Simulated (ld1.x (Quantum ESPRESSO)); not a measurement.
# Bi: generating and testing a TM potential

Task: generate the file, and judge it by its errors in other configurations, its logarithmic derivatives, its ghosts and its cutoff.

The numbers are computed with ld1.x (Quantum ESPRESSO) 7.5 (LDA (PW92), scalar-relativistic, spin-unpolarised reference atom).

## 1. The atom and the settings

Typed settings, in words:

```json
{
  "element": "bismuth (Bi, Z = 83)",
  "type": "norm-conserving Troullier–Martins (Kleinman–Bylander form)",
  "frozen core": "[Xe] 4f14 5d10",
  "valence charge": "5",
  "reference configuration": "6s2 6p3",
  "partial waves": "6p (bound): rc 2.70 bohr; 6d channel at 0.5 Ry: rc 2.55 bohr; 6s (bound): rc 1.55 bohr",
  "local potential": "the s channel",
  "core correction": "not asked for"
}
```

An earlier all-electron run gives the scale for the radii.

All-electron outer shells of the reference configuration (LDA (PW92), scalar-relativistic, ld1.x):

| shell | level (eV) | outermost node (bohr) | outermost maximum (bohr) |
| --- | --- | --- | --- |
| 5p | -95.96 | 0.48 | 0.86 |
| 5d | -27.19 | 0.51 | 1.03 |
| 6s | -14.76 | 0.98 | 1.86 |
| 6p | -4.77 | 1.14 | 2.44 |

## 2. Generating the potential

Input file Bi.in:

```
 &input
   title='Bi', zed=83., rel=1, dft='PW', iswitch=3,
   config='[Xe] 4f14 5d10 6s2 6p3 6d-2',
   nld=3, rlderiv=2.95, eminld=-3.0, emaxld=5.0, deld=0.02
 /
 &inputp
   pseudotype=2, tm=.true., lloc=0,
   nlcc=.false.,
   file_pseudopw='Bi.UPF', file_wfcaegen='ae.wfc', file_wfcncgen='nc.wfc', file_beta='beta', file_chi='chi'
 /
3
6P  2  1   3.00   0.00  2.70  2.70  0.0
6D  3  2  -2.00   0.50  2.55  2.55  0.0
6S  1  0   2.00   0.00  1.55  1.55  0.0
 &test
   configts(1)='6s2 6p3'
 /
```

Command:

```
$ ld1.x < Bi.in > Bi.out
```

What the program wrote to Bi.out (without the banner and most projector matrices):

```text
     Program LD1 v.7.5
     --------------------------- All-electron run ----------------------------

     Bi
     scalar relativistic calculation

     atomic number is 83.00
     dft =PW   lsd =0 sic =0 latt =0  beta=0.20 tr2=1.0E-14
     Exchange-correlation= PW
                           (   1   4   0   0   0   0   0)
     mesh =1283 r(mesh) = 100.09897 a.u. xmin = -7.00 dx = 0.01250
     1 Ry =  13.60569312 eV, c = 137.03599908

     n l     nl                  e(Ry)          e(Ha)          e(eV)
     1 0     1S 1( 2.00)     -6660.3034     -3330.1517    -90618.0436
     2 0     2S 1( 2.00)     -1196.7629      -598.3814    -16282.7882
     2 1     2P 1( 6.00)     -1023.9119      -511.9559    -13931.0308
     3 0     3S 1( 2.00)      -288.8577      -144.4288     -3930.1086
     3 1     3P 1( 6.00)      -239.4942      -119.7471     -3258.4842
     4 0     4S 1( 2.00)       -66.2431       -33.1215      -901.2833
     4 1     4P 1( 6.00)       -50.0690       -25.0345      -681.2237
     3 2     3D 1(10.00)      -189.8965       -94.9483     -2583.6737
     5 0     5S 1( 2.00)       -11.6149        -5.8074      -158.0282
     5 1     5P 1( 6.00)        -7.0529        -3.5265       -95.9602
     4 2     4D 1(10.00)       -31.5967       -15.7984      -429.8955
     4 3     4F 1(14.00)       -11.2413        -5.6207      -152.9463
     5 2     5D 1(10.00)        -1.9983        -0.9992       -27.1885
     6 0     6S 1( 2.00)        -1.0847        -0.5424       -14.7583
     6 1     6P 1( 3.00)        -0.3505        -0.1752        -4.7686

     final scf error:  6.4E-15 reached in  34 iterations

     Etot =  -43038.617662 Ry,  -21519.308831 Ha, -585570.224342 eV

     Ekin =   48824.710456 Ry,   24412.355228 Ha,  664294.027279 eV
     Encl = -107620.549599 Ry,  -53810.274799 Ha,-1464252.171565 eV
     Eh   =   16523.503185 Ry,    8261.751592 Ha,  224813.713649 eV
     Exc  =    -766.281704 Ry,    -383.140852 Ha,  -10425.793704 eV

     normalization and overlap integrals

     s(1S/1S) =  1.000000  <r> =   0.0158  <r2> =    0.0003  r(max) =   0.0096
     s(2S/2S) =  1.000000  <r> =   0.0665  <r2> =    0.0052  r(max) =   0.0561
     s(2P/2P) =  1.000000  <r> =   0.0606  <r2> =    0.0045  r(max) =   0.0471
     s(3S/3S) =  1.000000  <r> =   0.1717  <r2> =    0.0337  r(max) =   0.1582
     s(3P/3P) =  1.000000  <r> =   0.1738  <r2> =    0.0350  r(max) =   0.1582
     s(4S/4S) =  1.000000  <r> =   0.3773  <r2> =    0.1606  r(max) =   0.3565
     s(4P/4P) =  1.000000  <r> =   0.4029  <r2> =    0.1844  r(max) =   0.3748
     s(3D/3D) =  1.000000  <r> =   0.1575  <r2> =    0.0290  r(max) =   0.1295
     s(5S/5S) =  1.000000  <r> =   0.8299  <r2> =    0.7716  r(max) =   0.7739
     s(5P/5P) =  1.000000  <r> =   0.9475  <r2> =    1.0123  r(max) =   0.8553
     s(4D/4D) =  1.000000  <r> =   0.4227  <r2> =    0.2062  r(max) =   0.3795
     s(4F/4F) =  1.000000  <r> =   0.4411  <r2> =    0.2322  r(max) =   0.3434
     s(5D/5D) =  1.000000  <r> =   1.2359  <r2> =    1.7705  r(max) =   1.0316
     s(6S/6S) =  1.000000  <r> =   2.1659  <r2> =    5.3143  r(max) =   1.8564
     s(6P/6P) =  1.000000  <r> =   3.0421  <r2> =   10.7283  r(max) =   2.4441

     ------------------------ End of All-electron run ------------------------

     --------------------- Generating NC pseudopotential ---------------------

      Generating local pot.: lloc=0, matching radius rcloc =   1.5500

      Wfc   6P  rcut= 2.668  Using Troullier-Martins method

      Wfc   6D  rcut= 2.537  Using Troullier-Martins method

     ------------------- End of pseudopotential generation -------------------

     [... the all-electron block is printed once more ...]


     Computing logarithmic derivative in   2.96664
     Computing logarithmic derivative in   2.96664
     Computing the partial wave expansion
       no projector for channel:   0
     R is outside the sphere for l=    1 j= 0.00
     R is outside the sphere for l=    2 j= 0.00

     ---------------------- Testing the pseudopotential ----------------------

     Bi
     scalar relativistic calculation

     atomic number is 83.00   valence charge is  5.00
     dft =PW   lsd =0 sic =0 latt =0  beta=0.20 tr2=1.0E-14
     mesh =1283 r(mesh) = 100.09897 xmin = -7.00 dx = 0.01250

     n l     nl             e AE (Ry)        e PS (Ry)    De AE-PS (Ry)
     1 0     6S   1( 2.00)       -1.08471       -1.08471       -0.00001
     2 1     6P   1( 3.00)       -0.35049       -0.35049        0.00000

     eps = 1.5E-15  iter = 13

     Etot =  -43038.617662 Ry,  -21519.308831 Ha, -585570.224342 eV
     Etotps =   -10.905281 Ry,      -5.452640 Ha,    -148.373902 eV

     Ekin =       3.227385 Ry,       1.613693 Ha,      43.910810 eV
     Encl =     -20.532258 Ry,     -10.266129 Ha,    -279.355598 eV
     Ehrt =       8.412419 Ry,       4.206210 Ha,     114.456792 eV
     Ecxc =      -2.401982 Ry,      -1.200991 Ha,     -32.680635 eV
     Epseu=       0.389155 Ry,       0.194578 Ha,       5.294729 eV

     ---------------------- End of pseudopotential test ----------------------
```

Run time: 2.9 s. Hardware: 1 thread of Neoverse-V1, shared host. This counts the later configuration tests of the new file too.

Partial waves on a coarse radial grid (AE all-electron, PS pseudo):

```tsv
r (bohr)	6s AE	6s PS
0.135	-0.1821	0.0728
0.270	0.2485	0.1358
0.405	0.0664	0.1815
0.540	-0.2862	0.2086
0.675	-0.4023	0.2243
0.810	-0.2923	0.2412
0.945	-0.0703	0.2739
1.080	0.1731	0.3365
1.215	0.3887	0.4366
1.350	0.5567	0.5620
1.485	0.6748	0.6749
1.620	0.7481	0.7481
1.755	0.7843	0.7843
1.890	0.7920	0.7920
2.025	0.7785	0.7785
2.160	0.7500	0.7500
2.295	0.7115	0.7115
2.430	0.6668	0.6668
2.565	0.6190	0.6190
2.700	0.5700	0.5700
2.835	0.5215	0.5215
2.970	0.4746	0.4746
3.105	0.4298	0.4298
3.240	0.3878	0.3878
3.375	0.3487	0.3487
3.510	0.3126	0.3126
```

(Continued in part 2 of 2.)
